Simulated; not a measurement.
# Sb3P: one candidate structure

Aim: relax Sb3P from this start, A15 type (Pm-3n, No. 223), and see where it ends.

Method: DFT PBE, scalar-relativistic, plane waves, PAW.

### Step 1. The structure to begin with

The structure is cubic, space group Pm-3n (No. 223). Conventional cell: a = 5.934 Å, b = 5.934 Å, c = 5.934 Å, α = 90.00°, β = 90.00°, γ = 90.00°. Around Sb (site symmetry -4m2) lie 2 Sb at 2.97 Å and 4 P at 3.32 Å. P (site symmetry m-3) has 12 Sb at 3.32 Å as nearest neighbours.

Structure file:

```xyz
8
Lattice="5.9344 0.0000 0.0000 0.0000 5.9344 0.0000 0.0000 0.0000 5.9344" Properties=species:S:1:pos:R:3 pbc="T T T"
Sb    0.0000    2.9672    1.4836
Sb    0.0000    2.9672    4.4508
Sb    1.4836    0.0000    2.9672
Sb    4.4508    0.0000    2.9672
Sb    2.9672    4.4508    0.0000
Sb    2.9672    1.4836    0.0000
P     0.0000    0.0000    0.0000
P     2.9672    2.9672    2.9672
```

### Step 2. A first look at the start

input.yaml

```yaml
crystal:
  lattice:
    - [5.9344287714, 0.0, 0.0]
    - [0.0, 5.9344287714, 0.0]
    - [0.0, 0.0, 5.9344287714]
  atoms:
    - { symbol: Sb, position: [0.0, 0.5, 0.25] }
    - { symbol: Sb, position: [0.0, 0.5, 0.75] }
    - { symbol: Sb, position: [0.25, 0.0, 0.5] }
    - { symbol: Sb, position: [0.75, 0.0, 0.5] }
    - { symbol: Sb, position: [0.5, 0.75, 0.0] }
    - { symbol: Sb, position: [0.5, 0.25, 0.0] }
    - { symbol: P, position: [0.0, 0.0, 0.0] }
    - { symbol: P, position: [0.5, 0.5, 0.5] }
basis:
  ecutwfc: 420
kpoints:
  mp_grid: { grid: [4, 4, 4] }
hamiltonian:
  xc: pbe
scf:
  occupations: { method: gaussian, width: 0.1 }
  lower_state_search: "off"
output:
  forces: true
  stress: true
  eigenvalues: true
```

On the command line:

```
$ dft run input.yaml --threads 1 --pin off --max-ram 2560MiB --backend cpu --events-out ev --progress --plain --runs-dir out
```

Standard output, cut to the lines that bear on the results:

```text
[...]
SCF converged after 7 iterations
Free energy (F): -40413.383523 eV
[...]
E sigma→0 (E₀):  -40413.359081 eV
Entropy (-TS):   -0.048883 eV (-6.110 meV/atom)
Fermi energy:    10.288207 eV
[...]
--- Forces (eV/Å), atoms counted from 1 ---
  atom   1  Sb    -0.00000000     0.00000000    -0.00000000
  atom   2  Sb    -0.00000000     0.00000000    -0.00000000
  atom   3  Sb     0.00000000     0.00000000     0.00000000
  atom   4  Sb     0.00000000    -0.00000000     0.00000000
  atom   5  Sb    -0.00000000    -0.00000000     0.00000000
  atom   6  Sb     0.00000000     0.00000000     0.00000000
  atom   7  P      0.00000000     0.00000000     0.00000000
  atom   8  P      0.00000000     0.00000000     0.00000000
[...]
--- Stress (GPa, compression-positive) ---
       -2.717630       0.000000       0.000000
       -0.000000      -2.717630       0.000000
        0.000000       0.000000      -2.717630
  P = ⅓ Tr σ = -2.7176 GPa (-27.176 kbar)
--- Band table (eV; the first three rows and the last of 10) ---
[...]
```

It took 9.8 s on 1 thread of Arm Neoverse V1, shared host; peak memory 0.44 GiB.

From the probe: pressure -2.7 GPa, largest force 0.00 eV/Å, gap on this mesh none (metal). The gap decides the next run's mesh: 6×6×6 points.

### Step 3. Full relaxation

input.yaml, as its differences from that of step 2:

```diff
@@ -17,3 +17,3 @@
 kpoints:
-  mp_grid: { grid: [4, 4, 4] }
+  mp_grid: { grid: [6, 6, 6] }
 hamiltonian:
@@ -22,3 +22,2 @@
   occupations: { method: gaussian, width: 0.1 }
-  lower_state_search: "off"
 output:
@@ -27 +26,6 @@
   eigenvalues: true
+relax:
+  adjacent_minimum: "off"
+  f_tol: 0.01
+  max_steps: 80
+  cell: { stress_tol: 0.05 }
```

On the command line:

```
$ dft run input.yaml --threads 1 --pin off --max-ram 2560MiB --backend cpu --events-out ev --progress --plain --runs-dir out
```

Standard output:

```text
Warning: RAYON_NUM_THREADS=1 ignored (pool sized by the plan → 1); use --threads N
Engine: dft, aarch64-unknown-linux-gnu
Pseudopotentials: kind: paw
Pseudopotential: Sb, paw, valence charge 15, recommended cutoff 420 eV (normal), Sb.paw
Pseudopotential: P, paw, valence charge 5, recommended cutoff 420 eV (normal), P.paw
Functional definition: PBE
  parameter kappa = 0.804
  parameter beta = 0.06672455060314922
  exchange = pbe_x(kappa = kappa, mu = beta*pi^2/3)
  correlation = pbe_c(beta = beta)
Crystal: 8 atoms, lattice volume = 208.995 Å³
Basis set: ecut = 420 eV, 4067 PW (Γ), exchange–correlation on 80×80×80 points (8 copies of the dense FFT grid, shifted against one another)
Bands: 60, of which v1, the nominal top of the filled ones, is band 50 counted from 1 (49 counted from 0)
Symmetry: 48 space group operations
Space group: Pm-3n (ITA 223), of the structure as read, at distance tolerance 5.9e-5 Å
k-points: 20 of 216
Non-local potential: Sb, projectors of the file, l = 0: 2, l = 1: 2, l = 2: 2, l = 3: 2
Non-local potential: P, projectors of the file, l = 0: 2, l = 1: 2, l = 2: 2
PAW form: soft (Blöchl's): semilocal exchange-correlation on the pseudo side does not see the compensation charge
PAW one-centre angular grid: Sb, 590 points (default); XC on 64 Gauss nodes
PAW one-centre angular grid: P, 110 points (default); XC on 64 Gauss nodes
Initial density: superposition of atomic densities (neutral atoms: chi_scale 0, normalization atom), corrected by the library's trained network
Initial wavefunctions: pseudopotential atomic-orbital guess
Functional: x = pbe(κ = 0.804, μ = 0.2195149727645171), c = pbe(β = 0.06672455060314922)
SCF iter   1: F=—  HF=-40413.358688 eV  |F-HF|=—  |Δ(HF+E_count)|=         —  Δρ=1.11e-3  dr2=1.92e-3  ethr=1.77e-3  ⟨swp⟩=13.2  Hψ=5631  notcnv=0
preconditioner: auto → Kerker (q_TF=auto, 2.413 Å⁻¹)  [metal: Δε(μ)=0.035 eV  Ē_g=6.805 eV  σ=0.100 eV  W_gap=0.19  n_scr=56 (ndim 8)  ℏωp=16.2 eV  f_vac=0.000  D(μ)=10.12/eV (n_scr^D=80)]
SCF iter   2: F=—  HF=-40413.353422 eV  |F-HF|=—  |Δ(HF+E_count)|=   5.27e-3  Δρ=6.96e-4  dr2=8.32e-4  ethr=1.92e-6  ⟨swp⟩=3.0  Hψ=2629  notcnv=0  defer=1
SCF iter   3: F=—  HF=-40413.353663 eV  |F-HF|=—  |Δ(HF+E_count)|=   2.40e-4  Δρ=3.34e-4  dr2=2.02e-4  ethr=8.32e-7  ⟨swp⟩=2.2  Hψ=1526  notcnv=0  defer=1
SCF iter   4: F=—  HF=-40413.353732 eV  |F-HF|=—  |Δ(HF+E_count)|=   6.89e-5  Δρ=4.80e-5  dr2=2.66e-6  ethr=2.02e-7  ⟨swp⟩=2.0  Hψ=1581  notcnv=0  defer=1
SCF iter   5: F=—  HF=-40413.353682 eV  |F-HF|=—  |Δ(HF+E_count)|=   4.92e-5  Δρ=7.69e-6  dr2=1.40e-7  ethr=2.66e-9  ⟨swp⟩=2.5  Hψ=2198  notcnv=0  defer=1
SCF iter   6: F=-40413.353682 eV  HF=-40413.353682 eV  |F-HF|=2.73e-9  |Δ(HF+E_count)|=   8.89e-9  Δρ=2.09e-6  dr2=8.32e-9  ethr=1.00e-10  ⟨swp⟩=10.1  Hψ=4876  notcnv=0
SCF 1 converged in 6 iterations: F = -40413.353682 eV  dr2 = 8.32e-9
relax step   1: F+E_penalty+E_count = -40413.35368241 eV  Δ(F+E_penalty+E_count) = +0.000e0 eV  max|allowed force component| = 1.865e-17 eV/Å  Δτ_max = 0.0000 Å  P = -2.704 GPa  Ω = 208.995 Å³  (6 SCF iters, dr2 threshold 1.00e-7 eV, accepted)
Crystal: 8 atoms, lattice volume = 193.871 Å³
Basis set: ecut = 420 eV, 3791 PW (Γ), exchange–correlation on 80×80×80 points (8 copies of the dense FFT grid, shifted against one another)
Initial density: handed on by an earlier stage of this run
Initial wavefunctions: those handed on with the density
iter 1 solved again at ethr=4.81e-6 eV; its pass at ethr=3.10e-3 eV (dr2=4.81e-3 eV) is discarded
SCF iter   1: F=—  HF=-40413.420140 eV  |F-HF|=—  |Δ(HF+E_count)|=         —  Δρ=1.16e-3  dr2=4.99e-3  ethr=4.81e-6  ⟨swp⟩=3.0  Hψ=7401  notcnv=0
preconditioner: auto → Kerker (q_TF=auto, 2.443 Å⁻¹)  [metal: Δε(μ)=0.033 eV  Ē_g=7.141 eV  σ=0.100 eV  W_gap=0.19  n_scr=56 (ndim 8)  ℏωp=16.9 eV  f_vac=0.000  D(μ)=9.83/eV (n_scr^D=80)]
SCF iter   2: F=—  HF=-40413.419685 eV  |F-HF|=—  |Δ(HF+E_count)|=   4.55e-4  Δρ=7.10e-4  dr2=1.88e-3  ethr=4.81e-6  ⟨swp⟩=1.2  Hψ=1208  notcnv=0
SCF iter   3: F=—  HF=-40413.419374 eV  |F-HF|=—  |Δ(HF+E_count)|=   3.11e-4  Δρ=8.11e-5  dr2=2.00e-5  ethr=1.88e-6  ⟨swp⟩=2.0  Hψ=1405  notcnv=0
SCF iter   4: F=—  HF=-40413.419337 eV  |F-HF|=—  |Δ(HF+E_count)|=   3.74e-5  Δρ=1.81e-5  dr2=5.35e-7  ethr=2.00e-8  ⟨swp⟩=2.0  Hψ=1638  notcnv=0
iter 5 did not close the SCF: its close was put off for the readings that it lacked (scf_convergence_deferred on its scf_iter line)
SCF iter   5: F=-40413.419337 eV  HF=-40413.419337 eV  |F-HF|=1.22e-8  |Δ(HF+E_count)|=   4.45e-8  Δρ=6.21e-6  dr2=6.21e-8  ethr=5.35e-10  ⟨swp⟩=2.0  Hψ=2271  notcnv=0
SCF iter   6: F=-40413.419337 eV  HF=-40413.419337 eV  |F-HF|=1.57e-9  |Δ(HF+E_count)|=   3.26e-9  Δρ=1.66e-6  dr2=5.09e-9  ethr=6.21e-11  ⟨swp⟩=3.1  Hψ=4067  notcnv=0
SCF 2 converged in 6 iterations: F = -40413.419337 eV  dr2 = 5.09e-9
relax step   2: F+E_penalty+E_count = -40413.41933692 eV  Δ(F+E_penalty+E_count) = -6.565e-2 eV  max|allowed force component| = 2.595e-17 eV/Å  Δτ_max = 0.0000 Å  P = +1.675 GPa  Ω = 193.871 Å³  energy of the carried Pulay correction = +3.207e-3 eV  (6 SCF iters, dr2 threshold 8.00e-7 eV, accepted)
Crystal: 8 atoms, lattice volume = 199.390 Å³
Basis set: ecut = 420 eV, 3887 PW (Γ), exchange–correlation on 80×80×80 points (8 copies of the dense FFT grid, shifted against one another)
iter 1 solved again at ethr=7.77e-7 eV; its pass at ethr=3.10e-3 eV (dr2=7.77e-4 eV) is discarded
SCF iter   1: F=—  HF=-40413.444160 eV  |F-HF|=—  |Δ(HF+E_count)|=         —  Δρ=4.54e-4  dr2=8.38e-4  ethr=7.77e-7  ⟨swp⟩=3.2  Hψ=7372  notcnv=0
preconditioner: auto → Kerker (q_TF=auto, 2.432 Å⁻¹)  [metal: Δε(μ)=0.033 eV  Ē_g=7.008 eV  σ=0.100 eV  W_gap=0.18  n_scr=56 (ndim 8)  ℏωp=16.6 eV  f_vac=0.000  D(μ)=9.86/eV (n_scr^D=80)]
SCF iter   2: F=—  HF=-40413.444090 eV  |F-HF|=—  |Δ(HF+E_count)|=   6.96e-5  Δρ=2.78e-4  dr2=3.14e-4  ethr=7.77e-7  ⟨swp⟩=1.1  Hψ=1205  notcnv=0
SCF iter   3: F=—  HF=-40413.443999 eV  |F-HF|=—  |Δ(HF+E_count)|=   9.15e-5  Δρ=3.06e-5  dr2=2.83e-6  ethr=3.14e-7  ⟨swp⟩=2.0  Hψ=1378  notcnv=0
iter 4 did not close the SCF: its close was put off for the readings that it lacked (scf_convergence_deferred on its scf_iter line)
SCF iter   4: F=-40413.443999 eV  HF=-40413.443999 eV  |F-HF|=3.86e-9  |Δ(HF+E_count)|=   1.52e-7  Δρ=6.33e-6  dr2=6.89e-8  ethr=2.83e-9  ⟨swp⟩=2.0  Hψ=1612  notcnv=0
iter 5 did not close the SCF: its close was put off for the readings that it lacked (scf_convergence_deferred on its scf_iter line)
SCF iter   5: F=-40413.443999 eV  HF=-40413.443999 eV  |F-HF|=5.17e-10  |Δ(HF+E_count)|=   9.13e-9  Δρ=1.97e-6  dr2=7.37e-9  ethr=6.89e-11  ⟨swp⟩=3.0  Hψ=2627  notcnv=0
SCF iter   6: F=-40413.443999 eV  HF=-40413.443999 eV  |F-HF|=3.93e-10  |Δ(HF+E_count)|=  3.57e-10  Δρ=6.12e-7  dr2=6.45e-10  ethr=7.37e-12  ⟨swp⟩=2.8  Hψ=3943  notcnv=0
SCF 3 converged in 6 iterations: F = -40413.443999 eV  dr2 = 6.45e-10
relax step   3: F+E_penalty+E_count = -40413.44399913 eV  Δ(F+E_penalty+E_count) = -2.466e-2 eV  max|allowed force component| = 2.579e-17 eV/Å  Δτ_max = 0.0000 Å  P = -0.130 GPa  Ω = 199.390 Å³  energy of the carried Pulay correction = +2.009e-3 eV  (6 SCF iters, dr2 threshold 8.00e-7 eV, accepted)
Crystal: 8 atoms, lattice volume = 198.973 Å³
iter 1 solved again at ethr=7.84e-9 eV; its pass at ethr=3.10e-3 eV (dr2=7.84e-6 eV) is discarded
SCF iter   1: F=—  HF=-40413.444307 eV  |F-HF|=—  |Δ(HF+E_count)|=         —  Δρ=3.29e-5  dr2=4.29e-6  ethr=7.84e-9  ⟨swp⟩=4.0  Hψ=6381  notcnv=0
preconditioner: auto → Kerker (q_TF=auto, 2.433 Å⁻¹)  [metal: Δε(μ)=0.035 eV  Ē_g=7.019 eV  σ=0.100 eV  W_gap=0.20  n_scr=56 (ndim 8)  ℏωp=16.6 eV  f_vac=0.000  D(μ)=9.89/eV (n_scr^D=80)]
SCF iter   2: F=—  HF=-40413.444262 eV  |F-HF|=—  |Δ(HF+E_count)|=   4.46e-5  Δρ=2.04e-5  dr2=1.69e-6  ethr=4.29e-9  ⟨swp⟩=1.1  Hψ=1201  notcnv=0
iter 3 did not close the SCF: its close was put off for the readings that it lacked (scf_convergence_deferred on its scf_iter line)
SCF iter   3: F=-40413.444262 eV  HF=-40413.444262 eV  |F-HF|=1.02e-10  |Δ(HF+E_count)|=   2.64e-7  Δρ=2.09e-6  dr2=8.69e-9  ethr=1.69e-9  ⟨swp⟩=2.0  Hψ=1413  notcnv=0
iter 4 did not close the SCF: its close was put off for the readings that it lacked (scf_convergence_deferred on its scf_iter line)
SCF iter   4: F=-40413.444262 eV  HF=-40413.444262 eV  |F-HF|=3.27e-10  |Δ(HF+E_count)|=   4.04e-9  Δρ=6.59e-7  dr2=8.30e-10  ethr=8.69e-12  ⟨swp⟩=3.1  Hψ=2590  notcnv=0
iter 5 did not close the SCF: its close was put off for the readings that it lacked (scf_convergence_deferred on its scf_iter line)
SCF iter   5: F=-40413.444262 eV  HF=-40413.444262 eV  |F-HF|=2.91e-11  |Δ(HF+E_count)|=  8.00e-11  Δρ=2.26e-7  dr2=9.81e-11  ethr=1.00e-12  ⟨swp⟩=2.4  Hψ=2255  notcnv=0
SCF iter   6: F=-40413.444262 eV  HF=-40413.444262 eV  |F-HF|=2.18e-11  |Δ(HF+E_count)|=  1.46e-11  Δρ=4.55e-8  dr2=4.14e-12  ethr=1.00e-12  ⟨swp⟩=1.9  Hψ=2849  notcnv=0
SCF 4 converged in 6 iterations: F = -40413.444262 eV  dr2 = 4.14e-12
relax step   4: F+E_penalty+E_count = -40413.44426212 eV  Δ(F+E_penalty+E_count) = -2.630e-4 eV  max|allowed force component| = 1.916e-17 eV/Å  Δτ_max = 0.0000 Å  P = -0.003 GPa  Ω = 198.973 Å³  energy of the carried Pulay correction = +2.099e-3 eV  (6 SCF iters, dr2 threshold 4.24e-8 eV, accepted)
Initial wavefunctions: pseudopotential atomic-orbital guess (no wavefunctions were taken with the density)
iter 1 solved again at ethr=5.38e-7 eV; its pass at ethr=3.10e-3 eV (dr2=5.38e-4 eV) is discarded
SCF iter   1: F=—  HF=-40413.442135 eV  |F-HF|=—  |Δ(HF+E_count)|=         —  Δρ=4.50e-5  dr2=4.72e-7  ethr=5.38e-7  ⟨swp⟩=3.9  Hψ=8488  notcnv=0
eigensolver tolerance schedule: the retry pair's looser diagonalisation over-reported the residual by 1137.15 of it (diagonalisation noise at 0.25 of the residual, at the tolerance the schedule requests for it); recorded, not acted on — ethr = c·dr2/N_el stays at c = 1.0e-1
SCF iter   2: F=—  HF=-40413.442091 eV  |F-HF|=—  |Δ(HF+E_count)|=   4.40e-5  Δρ=2.42e-5  dr2=1.40e-7  ethr=4.72e-10  ⟨swp⟩=3.1  Hψ=2531  notcnv=0
SCF iter   3: F=—  HF=-40413.442091 eV  |F-HF|=—  |Δ(HF+E_count)|=   5.36e-7  Δρ=1.87e-6  dr2=4.82e-9  ethr=1.40e-10  ⟨swp⟩=2.0  Hψ=2237  notcnv=0
SCF iter   4: F=—  HF=-40413.442091 eV  |F-HF|=—  |Δ(HF+E_count)|=   1.09e-9  Δρ=1.09e-6  dr2=2.09e-9  ethr=4.82e-12  ⟨swp⟩=3.0  Hψ=2302  notcnv=0
SCF iter   5: F=—  HF=-40413.442091 eV  |F-HF|=—  |Δ(HF+E_count)|=  1.24e-10  Δρ=2.02e-7  dr2=1.06e-10  ethr=2.09e-12  ⟨swp⟩=2.2  Hψ=2220  notcnv=0
SCF iter   6: F=-40413.442091 eV  HF=-40413.442091 eV  |F-HF|=0.00e0  |Δ(HF+E_count)|=  7.28e-12  Δρ=3.88e-8  dr2=5.83e-12  ethr=1.00e-12  ⟨swp⟩=6.2  Hψ=4204  notcnv=0
SCF 5 converged in 6 iterations: F = -40413.442091 eV  dr2 = 5.83e-12
relax step   5: F+E_penalty+E_count = -40413.44209125 eV  Δ(F+E_penalty+E_count) = +2.171e-3 eV  max|allowed force component| = 2.683e-17 eV/Å  Δτ_max = 0.0000 Å  P = -0.001 GPa  Ω = 198.973 Å³  stress off target by 8.88e-4 GPa  SCF on the basis re-selected at this cell (its energy is not comparable with the rows above)  (6 SCF iters)
basis re-selected at this cell: Δ(F+E_penalty+E_count) = +2.171e-3 eV, ΔP = +0.002 GPa vs the last step (what re-selecting the basis moved, of the pressure what is left beyond the Pulay correction that the steps carried, after the strain that the cell walked since its last selection, with what the two solves' SCF thresholds leave and, on support functions, any second-order correction that the steps lacked; it is no measure of the basis error at this ecutwfc). This SCF's stress stands 8.88e-4 GPa from its target on what of the cell is left free (relax.cell.stress_tol is 5.00e-2 GPa) and its largest allowed force component is 2.68e-17 eV/Å (relax.f_tol is 1.00e-2 eV/Å): within both
SCF converged after 6 iterations
Free energy (F): -40413.442091 eV
Harris-Foulkes:  -40413.442091 eV  (|F-HF|=0.00e0)
Internal energy: -40413.392661 eV  (E = F + TS)
E sigma→0 (E₀):  -40413.417376 eV
Entropy (-TS):   -0.049431 eV (-6.179 meV/atom)
Fermi energy:    10.921380 eV
--- Per-component energies (eV) ---
  E_band       = -890.312859
  E_kinetic    = 1371.498166
  E_local      = -9284.324843  (includes V_loc(G=0)·N_el)
  E_nonlocal   = 2236.237777
  E_hartree    = 4225.724609
  E_xc         = -950.225528
  E_vxc        = -694.518567  (∫ρ·V_xc dr)
  E_paw        = -28584.616588  (= ΣΔE_a)
  E_vpaw       = -2970.654418  (= ΣTr[D̂ρ^β])
  E_aug_tail   = -0.000002  (compensation charges beyond the density's cutoff)
  E_ewald      = -9427.686252
  E_smearing   = -0.049431  (= −TS)
  E_closure    = -0.000000  (closes the sum)
  Σ components = -40413.442091   (vs F -40413.442091, Δ=0.00e0)
--- Forces (eV/Å), atoms counted from 1 ---
  atom   1  Sb    -0.00000000     0.00000000     0.00000000
  atom   2  Sb     0.00000000     0.00000000    -0.00000000
  atom   3  Sb     0.00000000     0.00000000     0.00000000
  atom   4  Sb    -0.00000000    -0.00000000    -0.00000000
  atom   5  Sb     0.00000000     0.00000000     0.00000000
  atom   6  Sb    -0.00000000    -0.00000000    -0.00000000
  atom   7  P      0.00000000     0.00000000     0.00000000
  atom   8  P     -0.00000000     0.00000000     0.00000000
  max |Σ_I F_I| component: 1.66e-17 eV/Å
--- Stress (GPa, compression-positive) ---
       -0.000888      -0.000000       0.000000
       -0.000000      -0.000888      -0.000000
        0.000000      -0.000000      -0.000888
  P = ⅓ Tr σ = -0.0009 GPa (-0.009 kbar)
--- Band table (eV; the first three rows and the last of 20) ---
  k-point 0: bands = ["-18.6587", "-18.6522", "-18.6522", "-18.5568", "-18.5568", "-18.5568", "-18.5303", "-18.5302", "-18.5302", "-18.5302", "-18.5127", "-18.5127", "-18.5127", "-18.5107", "-18.5107", "-18.5039", "-18.4941", "-18.4941", "-18.4941", "-18.4860", "-18.4860", "-18.4468", "-18.4468", "-18.4468", "-18.4463", "-18.4463", "-18.4463", "-18.3639", "-18.3639", "-18.3639", "-2.2970", "0.8745", "0.8754", "0.8754", "2.7415", "2.9448", "2.9448", "2.9448", "6.2091", "6.2091", "6.5174", "6.5174", "6.5174", "7.9316", "7.9316", "7.9316", "8.3237", "9.3486", "9.3486", "9.3486", "11.5121", "11.5121", "11.5121", "12.0432", "12.0432", "12.0432", "14.0008", "14.0008", "14.0008", "16.6700"]
  k-point 1: bands = ["-18.6566", "-18.6525", "-18.6347", "-18.5558", "-18.5536", "-18.5536", "-18.5334", "-18.5286", "-18.5279", "-18.5279", "-18.5129", "-18.5126", "-18.5126", "-18.5103", "-18.5095", "-18.5029", "-18.4945", "-18.4936", "-18.4936", "-18.4872", "-18.4867", "-18.4527", "-18.4527", "-18.4467", "-18.4467", "-18.4465", "-18.4461", "-18.3836", "-18.3638", "-18.3638", "-2.1794", "0.3730", "0.9628", "0.9821", "2.6006", "3.0118", "3.0118", "3.0600", "5.8318", "6.0705", "6.3165", "6.3165", "7.4024", "7.6618", "7.6618", "8.3823", "8.5079", "9.4640", "9.9744", "9.9744", "10.9022", "10.9022", "11.7154", "11.8133", "12.8382", "12.8433", "12.8433", "14.0499", "14.0499", "16.5294"]
  k-point 2: bands = ["-18.6555", "-18.6533", "-18.5825", "-18.5526", "-18.5482", "-18.5482", "-18.5399", "-18.5240", "-18.5221", "-18.5221", "-18.5144", "-18.5091", "-18.5084", "-18.5084", "-18.5080", "-18.5006", "-18.4958", "-18.4927", "-18.4927", "-18.4895", "-18.4886", "-18.4691", "-18.4691", "-18.4471", "-18.4471", "-18.4458", "-18.4457", "-18.4370", "-18.3634", "-18.3634", "-1.8288", "-0.4863", "1.2084", "1.2779", "2.2575", "2.6578", "3.1679", "3.1679", "5.8373", "5.8373", "6.0667", "6.4988", "7.3788", "7.6162", "7.6162", "9.7012", "9.7975", "9.7975", "9.8039", "9.8594", "10.7913", "11.0319", "11.6914", "11.6914", "12.0068", "13.5353", "13.5353", "14.1508", "14.1508", "14.3002"]
  k-point 19: bands = ["-18.5218", "-18.5218", "-18.5218", "-18.5218", "-18.5218", "-18.5218", "-18.5128", "-18.5128", "-18.5128", "-18.5128", "-18.5128", "-18.5128", "-18.4992", "-18.4992", "-18.4992", "-18.4992", "-18.4940", "-18.4940", "-18.4940", "-18.4940", "-18.4940", "-18.4940", "-18.4854", "-18.4854", "-18.4851", "-18.4851", "-18.4851", "-18.4851", "-18.4851", "-18.4851", "0.6218", "0.6218", "0.8021", "0.8021", "0.8021", "0.8021", "0.8021", "0.8021", "8.8405", "8.8405", "9.1187", "9.1187", "9.1187", "9.1187", "9.1187", "9.1187", "11.1836", "11.1836", "11.1836", "11.1836", "11.1836", "11.1836", "11.2631", "11.2631", "11.2631", "11.2631", "11.2631", "11.2631", "11.3049", "11.3049"]
--- Relaxed structure (4 steps of the walk, 4 accepted, 1 SCFs on fresh bases) ---
  F+E_penalty+E_count = -40413.44209125 eV   max|allowed force component| = 2.683e-17 eV/Å   (the final SCF, on the basis selected at the relaxed cell)
  cell:  # Å, volume = 198.9727 Å³
    - [5.838005724053668, -6.419766481290786e-35, -1.0271626370065257e-33]
    - [-6.419766481290786e-35, 5.8380057240536685, 2.5679065925163143e-34]
    - [-5.135813185032629e-34, 2.5679065925163143e-34, 5.838005724053668]
  atoms:
    - { symbol: Sb, position: [-4.57856368901988e-35, 0.49999999999999994, 0.24999999999999997] }
    - { symbol: Sb, position: [-3.4967802977978296e-35, 0.49999999999999994, 0.75] }
    - { symbol: Sb, position: [0.24999999999999997, 3.743984705557557e-35, 0.49999999999999994] }
    - { symbol: Sb, position: [0.75, -5.721619967635364e-35, 0.49999999999999994] }
    - { symbol: Sb, position: [0.49999999999999994, 0.7499999999999999, -1.6057722213452276e-36] }
    - { symbol: Sb, position: [0.49999999999999994, 0.24999999999999997, 1.7748008762236833e-36] }
    - { symbol: P, position: [1.9290395238002537e-35, 3.135481547995155e-35, -4.310230699400349e-36] }
    - { symbol: P, position: [0.49999999999999994, 0.49999999999999994, 0.49999999999999994] }
```

Run time: 98 s. Hardware: 1 thread of Arm Neoverse V1, shared host; peak memory 0.51 GiB.

The steps of the relaxation:

| step | E - E(step 1) (eV/cell) | largest force component (eV/Å) | pressure (GPa) | volume (Å³) |
| --- | --- | --- | --- | --- |
| 1 | 0.0000 | 0.0000 | -2.70 | 209.00 |
| 2 | -0.0657 | 0.0000 | 1.68 | 193.87 |
| 3 | -0.0903 | 0.0000 | -0.13 | 199.39 |
| 4 | -0.0906 | 0.0000 | 0.00 | 198.97 |
| 5 | -0.0884 | 0.0000 | 0.00 | 198.97 |

Step 1 is the start. Step 5 repeats the geometry before it on a plane-wave basis chosen anew for that cell, so its energy need not be comparable with the rows above.

|  | before | after | change |
| --- | --- | --- | --- |
| a (Å) | 5.934 | 5.838 | -1.6 % |
| b (Å) | 5.934 | 5.838 | -1.6 % |
| c (Å) | 5.934 | 5.838 | -1.6 % |
| volume (Å³/atom) | 26.12 | 24.87 | -4.8 % |
| shortest distance (Å) | 2.967 | 2.919 | -1.6 % |
| space group (0.01 Å) | Pm-3n | Pm-3n | same |

Forces and stress were held to the start's 48 operations: a distortion of lower symmetry was not tested.

(Continued in part 2 of 2.)
